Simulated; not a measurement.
# SiHCl2O2 (SMILES [O][Si](O)(Cl)Cl) at UHF/cc-pVDZ

What is the vertical doublet–quartet gap of SiHCl2O2 at UHF/cc-pVDZ? 

The calculation is run with an electronic-structure code.

58 further runs of the same task are left out: 7 that didn't finish, 51 set aside as unsound or not needed. Runs told in other sessions of the task aren't counted.

### Step 1. Starting point

The species is SiHCl2O2 (6 atoms), meant as a doublet with charge 0. SMILES: `[O][Si](O)(Cl)Cl`. Geometry: relaxed at PBE0-D4/def2-TZVP. This is one conformer, not always the lowest.

Bond lengths: O1–Si2 1.648 Å, Si2–O3 1.616 Å, Si2–Cl4 2.015 Å, Si2–Cl5 2.031 Å, O3–H6 0.960 Å. Angles: O1–Si2–O3 113.7°, O1–Si2–Cl4 113.2°, O1–Si2–Cl5 98.7°, O3–Si2–Cl4 105.7°, O3–Si2–Cl5 114.0°, Cl4–Si2–Cl5 111.7°, Si2–O3–H6 117.6°.

### Step 2. A single-point energy at UHF/cc-pVDZ

Input file input.yaml:

```yaml
basis:
  gaussian:
    orbitals: cc-pVDZ
crystal:
  periodic: [false, false, false]
  atoms:
    - {symbol: O, position_ang: [-1.226100, 0.180900, 1.211600]}
    - {symbol: Si, position_ang: [-0.270900, 0.041200, -0.123700]}
    - {symbol: O, position_ang: [1.051900, -0.855800, 0.114900]}
    - {symbol: Cl, position_ang: [-1.218400, -0.789200, -1.696000]}
    - {symbol: Cl, position_ang: [0.111400, 2.012000, -0.434200]}
    - {symbol: H, position_ang: [1.594100, -0.653200, 0.881200]}
magnetization:
  spin_polarized: true
  initial_magnetization: 1
hamiltonian:
  xc: hf
accuracy: high
output: {orbitals: {seedname: orbitals}}
```

Run with:

```
$ dft run input.yaml --threads 1 --pin off --max-ram 3480MiB --events-out events.jsonl --progress --plain --runs-dir runs
```

What it wrote:

```text
Warning: RAYON_NUM_THREADS=1 ignored (pool sized by the plan → 1); use --threads N
Functional definition: HF
  name "HF"
  exchange = exact_x
  correlation = 0
1913 factors; integrals over basis functions are off by at most 3.6e-9 eV
mean field evaluation 1: about -36955.8151 eV, gradient 3.4e1 eV
mean field evaluation 2: about -36955.8757 eV, gradient 3.4e1 eV
mean field evaluation 4: about -36962.8759 eV, gradient 6.2e0 eV
mean field evaluation 8: about -36963.7153 eV, gradient 3.4e-1 eV
mean field evaluation 16: about -36963.7331 eV, gradient 8.7e-4 eV
mean field evaluation 32: about -36963.6385 eV, gradient 2.2e-1 eV
mean field evaluation 64: about -36957.5860 eV, gradient 8.3e0 eV
mean field evaluation 96: about -36958.3948 eV, gradient 3.4e0 eV
mean field evaluation 128: about -36963.7171 eV, gradient 4.3e-1 eV
mean field -36963.73308615 eV, -1358.3921359978 hartree, gradient 1.6e-8 eV, S^2 0.755471; 3 other end points of the search recorded, 0 dependent functions left out
reference -36963.73308615 eV, -1358.3921359978 hartree; 33, 32 occupied and 54, 55 virtual orbitals, 1913 factors
Total energy: -36963.73308615 eV, -1358.3921359978 hartree
```

It took 13 s on 1 thread of Arm Neoverse V2, shared host; peak memory 0.54 GiB.

### Step 3. The quartet, same level

Input file job.yaml:

```yaml
crystal:
  periodic: [false, false, false]
  atoms:
    - {symbol: O, position_ang: [-1.226100, 0.180900, 1.211600]}
    - {symbol: Si, position_ang: [-0.270900, 0.041200, -0.123700]}
    - {symbol: O, position_ang: [1.051900, -0.855800, 0.114900]}
    - {symbol: Cl, position_ang: [-1.218400, -0.789200, -1.696000]}
    - {symbol: Cl, position_ang: [0.111400, 2.012000, -0.434200]}
    - {symbol: H, position_ang: [1.594100, -0.653200, 0.881200]}
basis:
  gaussian:
    orbitals: cc-pVDZ
magnetization:
  spin_polarized: true
  initial_magnetization: 3
hamiltonian:
  xc: hf
accuracy: high
output: {orbitals: {seedname: orbitals}}
```

Run with:

```
$ dft run job.yaml --threads 1 --pin off --max-ram 3480MiB --events-out events.jsonl --progress --plain --runs-dir runs
```

What it wrote:

```text
Warning: RAYON_NUM_THREADS=1 ignored (pool sized by the plan → 1); use --threads N
[... 4 set-up lines as earlier in the session ...]
1913 factors; integrals over basis functions are off by at most 3.6e-9 eV
mean field evaluation 1: about -36944.6161 eV, gradient 3.6e1 eV
mean field evaluation 2: about -36944.6908 eV, gradient 3.6e1 eV
mean field evaluation 4: about -36952.4634 eV, gradient 7.0e0 eV
mean field evaluation 8: about -36953.7001 eV, gradient 2.3e0 eV
mean field evaluation 16: about -36954.8533 eV, gradient 5.9e-1 eV
mean field evaluation 32: about -36954.8917 eV, gradient 1.9e-3 eV
mean field evaluation 64: about -36954.8226 eV, gradient 4.2e-1 eV
mean field evaluation 96: about -36954.6830 eV, gradient 4.1e0 eV
mean field evaluation 128: about -36954.7847 eV, gradient 2.7e-1 eV
mean field evaluation 160: about -36954.4350 eV, gradient 2.0e0 eV
mean field evaluation 192: about -36954.7569 eV, gradient 8.4e-1 eV
mean field evaluation 224: about -36954.8361 eV, gradient 1.0e-1 eV
mean field evaluation 256: about -36954.8481 eV, gradient 4.8e-1 eV
mean field evaluation 288: about -36952.2880 eV, gradient 7.9e0 eV
mean field evaluation 320: about -36945.3841 eV, gradient 2.6e1 eV
mean field evaluation 352: about -36953.4015 eV, gradient 5.8e0 eV
mean field evaluation 384: about -36953.5843 eV, gradient 3.7e0 eV
mean field evaluation 416: about -36955.0965 eV, gradient 1.8e0 eV
mean field evaluation 448: about -36952.1646 eV, gradient 3.1e0 eV
mean field evaluation 480: about -36953.1632 eV, gradient 4.7e0 eV
mean field evaluation 512: about -36948.1633 eV, gradient 2.4e1 eV
mean field evaluation 544: about -36953.8078 eV, gradient 3.5e0 eV
mean field evaluation 576: about -36952.8508 eV, gradient 5.1e0 eV
mean field evaluation 608: about -36955.3307 eV, gradient 4.9e-1 eV
mean field evaluation 640: about -36954.4736 eV, gradient 1.4e0 eV
mean field evaluation 672: about -36954.5071 eV, gradient 3.5e-1 eV
mean field evaluation 704: about -36952.4744 eV, gradient 1.4e1 eV
mean field evaluation 736: about -36952.4827 eV, gradient 6.8e0 eV
mean field evaluation 768: about -36952.3569 eV, gradient 7.1e0 eV
mean field evaluation 800: about -36954.8947 eV, gradient 1.1e-1 eV
mean field evaluation 832: about -36944.4181 eV, gradient 3.2e1 eV
mean field evaluation 864: about -36950.5095 eV, gradient 8.4e0 eV
mean field -36955.53455384 eV, -1358.0908454927 hartree, gradient 1.6e-8 eV, S^2 3.763186; 6 other end points of the search recorded, 0 dependent functions left out
reference -36955.53455384 eV, -1358.0908454927 hartree; 34, 31 occupied and 53, 56 virtual orbitals, 1913 factors
Total energy: -36955.53455384 eV, -1358.0908454927 hartree
```

Run time: 60 s. Hardware: 1 thread of Arm Neoverse V2, shared host; peak memory 0.58 GiB.

### Step 4. Summary of results

At UHF/cc-pVDZ:

| quantity | value |
| --- | --- |
| doublet: total energy | -1358.39214 Eh |
| doublet: HOMO energy (highest over α and β) | -12.89 eV |
| doublet: LUMO energy (lowest over α and β) | 1.05 eV |
| doublet: ⟨S²⟩ | 0.755 |
| quartet: total energy | -1358.09085 Eh |
| quartet: HOMO energy (highest over α and β) | -4.36 eV |
| quartet: LUMO energy (lowest over α and β) | -2.11 eV |
| quartet: ⟨S²⟩ | 3.763 |
| vertical energy of the quartet above the doublet | 8.199 eV |

What this shows: At this shape the quartet lies 8.20 eV (791 kJ/mol) above the doublet.
